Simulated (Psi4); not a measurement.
# CAM-B3LYP/def2-TZVPD (density fitting, sweep point 4) run of CH5BOSi (SMILES B[SiH2]C=O)

Aim: the energy change on altering one bond length of CH5BOSi at CAM-B3LYP/def2-TZVPD (density fitting, sweep point 4), from 2 runs. 

The results are computed with Psi4 1.11.

### 1 The system as given

CH5BOSi: 9 atoms, total charge 0, spin state singlet. SMILES: `B[SiH2]C=O`. Geometry: relaxed at PBE0-D4/def2-TZVP. This is one conformer, not always the lowest.

Bond lengths: B1–Si2 2.006 Å, Si2–C3 1.933 Å, C3–O4 1.202 Å, B1–H5 1.196 Å, B1–H6 1.194 Å, Si2–H7 1.484 Å, Si2–H8 1.495 Å, C3–H9 1.118 Å. Some angles: B1–Si2–C3 108.4°, Si2–C3–O4 123.6°, B1–Si2–H7 117.0°, B1–Si2–H8 106.3°, C3–Si2–H7 108.9°, C3–Si2–H8 105.6°, Si2–B1–H5 119.1°, Si2–B1–H6 123.0°, Si2–C3–H9 116.8°, O4–C3–H9 119.6°.

### 2 The energy at CAM-B3LYP/def2-TZVPD (density fitting, sweep point 4)

File ch5bosi.in:

```
memory 1600 MB

molecule molecule1 {
  B     -0.950100     0.850000    -1.073100
  Si     0.610800    -0.206000    -0.386500
  C      0.330600    -0.553700     1.494500
  O      1.022800    -0.098400     2.365800
  H     -2.057600     0.518200    -0.767000
  H     -0.828800     1.799400    -1.786900
  H      1.958100     0.387600    -0.570700
  H      0.542000    -1.540900    -1.055900
  H     -0.539200    -1.202400     1.762900
  symmetry c1
}

set {
  basis def2-TZVPD
  puream true
  scf_type df
  dft_radial_points 99
  dft_spherical_points 590
}

energy('cam-b3lyp')
```

The run is started by

```sh
$ psi4 -n 1 ch5bosi.in ch5bosi.out
```

ch5bosi.out, shortened:

```text
[...]
  Running in c1 symmetry.
[...]
  Nuclear repulsion =  133.931017733936073
[...]
  Multiplicity = 1
[...]
  Nalpha       = 19
  Nbeta        = 19
[...]
    Number of basis functions: 202
[...]
   @DF-RKS iter   1:  -430.46808872306349   -8.39704e-01   2.95104e-03 DIIS/ADIIS
[...]
   @DF-RKS iter   8:  -430.61030876047727   -7.12799e-07   9.36135e-07 DIIS
[...]
    Orbital Energies [Eh]
    ---------------------
    Doubly Occupied:
       1A    -66.183180     2A    -19.218186     3A    -10.338410
       4A     -6.854470     5A     -5.350400     6A     -3.708911
       7A     -3.708434     8A     -3.707284     9A     -1.146031
      10A     -0.710810    11A     -0.630454    12A     -0.572785
      13A     -0.535417    14A     -0.489446    15A     -0.476280
      16A     -0.445764    17A     -0.414395    18A     -0.377265
      19A     -0.310003
[...]
  @DF-RKS Final Energy:  -430.61030876047727
   => Energetics <=
    Nuclear Repulsion Energy =            133.9310177339360735
    One-Electron Energy =                -857.9217250520898688
    Two-Electron Energy =                 323.6538617344033923
    DFT Exchange-Correlation Energy =     -30.2734631767268390
    Empirical Dispersion Energy =           0.0000000000000000
    VV10 Nonlocal Energy =                  0.0000000000000000
    Total Energy =                       -430.6103087604772668
[...]
 Multipole Moments:
 ------------------------------------------------------------------------------------
     Multipole            Electronic (a.u.)      Nuclear  (a.u.)        Total (a.u.)
 ------------------------------------------------------------------------------------
 L = 1.  Multiply by 2.5417464519 to convert [e a0] to [Debye]
 Dipole X            :          0.7339602           -1.3020033           -0.5680431
 Dipole Y            :          0.4254631           -0.6078759           -0.1824128
 Dipole Z            :          2.0331531           -2.8435940           -0.8104409
 Magnitude           :                                                    1.0063607
[...]
```

Wall time 24 s (1 thread of AMD EPYC 9R45 (Zen 5), shared host); peak memory 1.3 GiB.

### 3 The distorted shape

File ch5bosi.in:

```
memory 1600 mb

molecule molecule1 {
  0 1
  B     -1.503861     0.485759    -1.770142
  Si     0.057039    -0.570241    -1.083542
  C     -0.223161    -0.917941     0.797458
  O      1.022800    -0.098400     2.365800
  H     -2.611361     0.153959    -1.464042
  H     -1.382561     1.435159    -2.483942
  H      1.404339     0.023359    -1.267742
  H     -0.011761    -1.905141    -1.752942
  H     -1.092961    -1.566641     1.065858
  symmetry c1
}

set {
  puream true
  scf_type df
  dft_radial_points 99
  dft_spherical_points 590
}

E, wfn = energy("cam-b3lyp/def2-TZVPD", return_wfn=True)
```

The run is started by

```sh
$ psi4 -i ch5bosi.in -o ch5bosi.out -n 1
```

ch5bosi.out, shortened:

```text
[...]
  Running in c1 symmetry.
[...]
  Nuclear repulsion =  117.493166758103271
[...]
  Multiplicity = 1
[...]
  Nalpha       = 19
  Nbeta        = 19
[...]
    Number of basis functions: 202
[...]
   @DF-RKS iter   1:  -429.96866244651642   -1.11856e+00   4.26005e-03 DIIS/ADIIS
[...]
   @DF-RKS iter  17:  -430.32020749982991   -7.20086e-07   9.65311e-07 DIIS
[...]
    Orbital Energies [Eh]
    ---------------------
    Doubly Occupied:
       1A    -66.217794     2A    -19.218626     3A    -10.398574
       4A     -6.881107     5A     -5.383304     6A     -3.742473
       7A     -3.741181     8A     -3.740004     9A     -0.915927
      10A     -0.778476    11A     -0.654604    12A     -0.583848
      13A     -0.481841    14A     -0.470302    15A     -0.432747
      16A     -0.410162    17A     -0.368770    18A     -0.322347
      19A     -0.319922
[...]
  @DF-RKS Final Energy:  -430.32020749982991
   => Energetics <=
    Nuclear Repulsion Energy =            117.4931667581032713
    One-Electron Energy =                -824.8646482393448878
    Two-Electron Energy =                 307.0680579963694186
    DFT Exchange-Correlation Energy =     -30.0167840149577074
    Empirical Dispersion Energy =           0.0000000000000000
    VV10 Nonlocal Energy =                  0.0000000000000000
    Total Energy =                       -430.3202074998299054
[...]
 Multipole Moments:
 ------------------------------------------------------------------------------------
     Multipole            Electronic (a.u.)      Nuclear  (a.u.)        Total (a.u.)
 ------------------------------------------------------------------------------------
 L = 1.  Multiply by 2.5417464519 to convert [e a0] to [Debye]
 Dipole X            :          0.4890052           -1.7618000           -1.2727948
 Dipole Y            :          0.4169556           -0.9103111           -0.4933554
 Dipole Z            :          1.3805605           -3.4223592           -2.0417987
 Magnitude           :                                                    2.4560839
[...]
```

Wall time 43 s (1 thread of AMD EPYC 9R45 (Zen 5), shared host); peak memory 1.2 GiB.

### 4 Results

Level: CAM-B3LYP/def2-TZVPD (density fitting, sweep point 4).

| quantity | value |
| --- | --- |
| first shape: total energy | -430.61031 Eh |
| first shape: dipole moment | 2.56 D |
| first shape: HOMO energy | -8.44 eV |
| first shape: LUMO energy | -1.73 eV |
| first shape: HOMO–LUMO gap | 6.71 eV |
| distorted shape: total energy | -430.32021 Eh |
| distorted shape: dipole moment | 6.24 D |
| distorted shape: HOMO energy | -8.71 eV |
| distorted shape: LUMO energy | -3.60 eV |
| distorted shape: HOMO–LUMO gap | 5.11 eV |
| energy change with the C3–O4 bond stretched from 1.202 to 2.164 Å | 7.894 eV |

**Reading.** With the C3–O4 bond stretched from 1.202 to 2.164 Å the energy rises by 7.89 eV (182 kcal/mol). The first shape isn't relaxed at this level, so the change isn't measured from a minimum. A restricted reference can't describe the breaking bond well at this length.
